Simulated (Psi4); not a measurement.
# CH4F2Si (SMILES C[SiH](F)F): revPBE/cc-pVDZ

Aim: the energy change on altering one bond length of CH4F2Si at revPBE/cc-pVDZ, from 2 runs. 

Program for the calculation: Psi4 1.11.

1 further run of the same task is left out (set aside as unsound or not needed).

## 1. The system as given

CH4F2Si: 8 atoms, total charge 0, spin state singlet. SMILES: `C[SiH](F)F`. The coordinates come from a PBE0-D4/def2-TZVP relaxation.

Bond lengths: C1–Si2 1.840 Å, Si2–F3 1.591 Å, Si2–F4 1.591 Å, C1–H5 1.092 Å, C1–H6 1.093 Å, C1–H7 1.093 Å, Si2–H8 1.477 Å. Some angles: C1–Si2–F3 109.8°, C1–Si2–F4 109.8°, F3–Si2–F4 106.8°, C1–Si2–H8 114.8°, F3–Si2–H8 107.6°, F4–Si2–H8 107.6°, Si2–C1–H5 110.7°, Si2–C1–H6 110.6°, Si2–C1–H7 110.6°, H5–C1–H6 108.3°.

## 2. Energy and gradient at revPBE/cc-pVDZ

The input, calc.inp:

```
memory 2.2 GB

molecule {
  0 1
  C
  Si 1 1.839778
  F 2 1.590624 1 109.83062
  F 2 1.59065 3 106.78544 1 119.04075
  H 1 1.092467 2 110.74067 3 58.64165
  H 1 1.092684 5 108.34116 2 121.40468
  H 1 1.092678 5 108.33495 6 117.19376
  H 2 1.477063 3 107.60779 4 115.29635
  symmetry c1
  no_reorient
  no_com
}

set basis cc-pVDZ
set reference rks
set puream true
set e_convergence 1e-09
set d_convergence 1e-08
set scf_type pk
set dft_radial_points 99
set dft_spherical_points 590

e_tot, wfn = gradient('revpbe', return_wfn=True)
oeprop(wfn, 'LOWDIN_CHARGES', 'QUADRUPOLE', 'DIPOLE', title='REVPBE')
```

Launch:

```sh
$ psi4 -n 1 calc.inp calc.out
```

calc.out:

```text
[...]
  Running in c1 symmetry.
[...]
  Nuclear repulsion =  183.047936551989665
[...]
  Multiplicity = 1
[...]
  Nalpha       = 21
  Nbeta        = 21
[...]
    Number of basis functions: 80
[...]
   @RKS iter   1:  -529.34392902254206   -1.61822e-01   1.04145e-02 ADIIS/DIIS
[...]
   @RKS iter  12:  -529.66428810102184   -1.59162e-12   1.53865e-09 DIIS
[...]
    Orbital Energies [Eh]
    ---------------------
    Doubly Occupied:
       1A    -65.508983     2A    -24.273889     3A    -24.273877
       4A     -9.909365     5A     -5.125947     6A     -3.534960
       7A     -3.532194     8A     -3.528493     9A     -1.096524
      10A     -1.077674    11A     -0.653151    12A     -0.493563
      13A     -0.421267    14A     -0.410640    15A     -0.392772
      16A     -0.376796    17A     -0.367137    18A     -0.351610
      19A     -0.340462    20A     -0.338177    21A     -0.282001
[...]
  @RKS Final Energy:  -529.66428810102184
   => Energetics <=
    Nuclear Repulsion Energy =            183.0479365519896646
    One-Electron Energy =               -1097.9139545853695381
    Two-Electron Energy =                 433.9502995644058956
    DFT Exchange-Correlation Energy =     -48.7485696320478112
    Empirical Dispersion Energy =           0.0000000000000000
    VV10 Nonlocal Energy =                  0.0000000000000000
    Total Energy =                       -529.6642881010218389
[...]
  -Total Gradient:
     Atom            X                  Y                   Z
    ------   -----------------  -----------------  -----------------
       1       -0.000315283866    -0.000192557326     0.001935404599
       2       -0.033661093634    -0.020581980043     0.024179195464
       3       -0.000649748241     0.048159113230    -0.017215707036
       4        0.042533404713    -0.022551835035    -0.017209007952
       5        0.008719761763     0.005320971966     0.004041468596
       6       -0.008975057391     0.004773217069     0.004110788205
       7        0.000127618929    -0.010171624185     0.004109403281
       8       -0.007707575012    -0.004711278398    -0.003871339704
[...]
 Multipole Moments:
 ------------------------------------------------------------------------------------
     Multipole            Electronic (a.u.)      Nuclear  (a.u.)        Total (a.u.)
 ------------------------------------------------------------------------------------
 L = 1.  Multiply by 2.5417464519 to convert [e a0] to [Debye]
 Dipole X            :         -2.5367040            2.8864171            0.3497132
 Dipole Y            :         -1.5497503            1.7634119            0.2136615
 Dipole Z            :          5.8341271           -6.5161337           -0.6820066
 Magnitude           :                                                    0.7956654
 L = 2.  Multiply by 1.3450342976 to convert [e a0^2] to [Debye ang]
 Quadrupole XX       :        -79.8564091           57.4647544          -22.3916547
 Quadrupole XY       :         33.1711311          -32.3414437            0.8296874
[...]
```

Wall time 20 s (1 thread of Intel Xeon 6975P-C (Granite Rapids), shared host); peak memory 1.3 GiB.

## 3. The distorted shape: the energy at revPBE/cc-pVDZ

The input, input.inp:

```
memory 2200 mb

molecule molecule1 {
  C
  Si 1 2.3917
  F 2 1.590624 1 109.83062
  F 2 1.59065 3 106.78544 1 119.04074
  H 1 1.092467 2 110.74068 3 58.64165
  H 1 1.092684 5 108.34116 2 121.40468
  H 1 1.092678 5 108.33495 6 117.19376
  H 2 1.477063 3 107.60779 4 115.29635
  symmetry c1
  no_reorient
  no_com
}

set globals {
  basis                cc-pVDZ
  puream               true
  e_convergence        1e-09
  d_convergence        1e-08
  scf_type             pk
  dft_radial_points    99
  dft_spherical_points 590
}

e_tot, wfn = energy('revpbe', return_wfn=True)
oeprop(wfn, 'DIPOLE', 'MULLIKEN_CHARGES', 'WIBERG_LOWDIN_INDICES', title='REVPBE')
```

Launch:

```sh
$ psi4 -n 1 input.inp input.out
```

input.out:

```text
[...]
  Running in c1 symmetry.
[...]
  Nuclear repulsion =  171.564842252328532
[...]
  Multiplicity = 1
[...]
  Nalpha       = 21
  Nbeta        = 21
[...]
    Number of basis functions: 80
[...]
   @RKS iter   1:  -529.27820588561553   -3.63289e-01   1.03692e-02 ADIIS/DIIS
[...]
   @RKS iter  11:  -529.62075426822753   -2.38742e-12   4.07879e-09 DIIS
[...]
    Orbital Energies [Eh]
    ---------------------
    Doubly Occupied:
       1A    -65.538502     2A    -24.288329     3A    -24.288318
       4A     -9.922267     5A     -5.150473     6A     -3.559355
       7A     -3.556837     8A     -3.553922     9A     -1.109406
      10A     -1.090643    11A     -0.614627    12A     -0.506794
      13A     -0.430564    14A     -0.415722    15A     -0.398561
      16A     -0.366947    17A     -0.357483    18A     -0.351453
      19A     -0.348383    20A     -0.342875    21A     -0.253178
[...]
  @RKS Final Energy:  -529.62075426822753
   => Energetics <=
    Nuclear Repulsion Energy =            171.5648422523285319
    One-Electron Energy =               -1074.6303428504634212
    Two-Electron Energy =                 422.0704612368996891
    DFT Exchange-Correlation Energy =     -48.6257149069923571
    Empirical Dispersion Energy =           0.0000000000000000
    VV10 Nonlocal Energy =                  0.0000000000000000
    Total Energy =                       -529.6207542682275289
[...]
 Multipole Moments:
 ------------------------------------------------------------------------------------
     Multipole            Electronic (a.u.)      Nuclear  (a.u.)        Total (a.u.)
 ------------------------------------------------------------------------------------
 L = 1.  Multiply by 2.5417464519 to convert [e a0] to [Debye]
 Dipole X            :         -2.5225756            2.8864173            0.3638418
 Dipole Y            :         -1.5411317            1.7634121            0.2222805
 Dipole Z            :          7.5394389           -7.8777680           -0.3383291
 Magnitude           :                                                    0.5442941
[...]
  Mulliken Charges: (a.u.)
   Center  Symbol    Alpha    Beta     Spin     Total
       1     C     3.14774  3.14774  0.00000 -0.29549
       2    SI     6.63788  6.63788  0.00000  0.72424
       3     F     4.62793  4.62793  0.00000 -0.25586
       4     F     4.62793  4.62793  0.00000 -0.25587
       5     H     0.47238  0.47238  0.00000  0.05524
       6     H     0.47431  0.47431  0.00000  0.05138
       7     H     0.47431  0.47431  0.00000  0.05137
       8     H     0.53751  0.53751  0.00000 -0.07503
   Total alpha = 21.00000, Total beta = 21.00000, Total charge =  0.00000
[...]
```

Run time: 12 s. Hardware: 1 thread of Intel Xeon 6975P-C (Granite Rapids), shared host; peak memory 1.2 GiB.

## 4. Outcome

Level: revPBE/cc-pVDZ.

| quantity | value |
| --- | --- |
| first shape: total energy | -529.66429 Eh |
| first shape: dipole moment | 2.02 D |
| first shape: HOMO energy | -7.67 eV |
| first shape: LUMO energy | 0.77 eV |
| first shape: HOMO–LUMO gap | 8.44 eV |
| first shape: largest force on an atom | 2.630 eV/Å |
| distorted shape: total energy | -529.62075 Eh |
| distorted shape: dipole moment | 1.38 D |
| distorted shape: HOMO energy | -6.89 eV |
| distorted shape: LUMO energy | -0.82 eV |
| distorted shape: HOMO–LUMO gap | 6.07 eV |
| energy change with the C1–Si2 bond stretched from 1.840 to 2.392 Å | 1.185 eV |

**Reading.** With the C1–Si2 bond stretched from 1.840 to 2.392 Å the energy rises by 1.18 eV (27 kcal/mol). The first shape isn't relaxed at this level, so the change isn't measured from a minimum. The largest force (first shape) is 2.63 eV/Å: the shape isn't a stationary point for this species at this level.
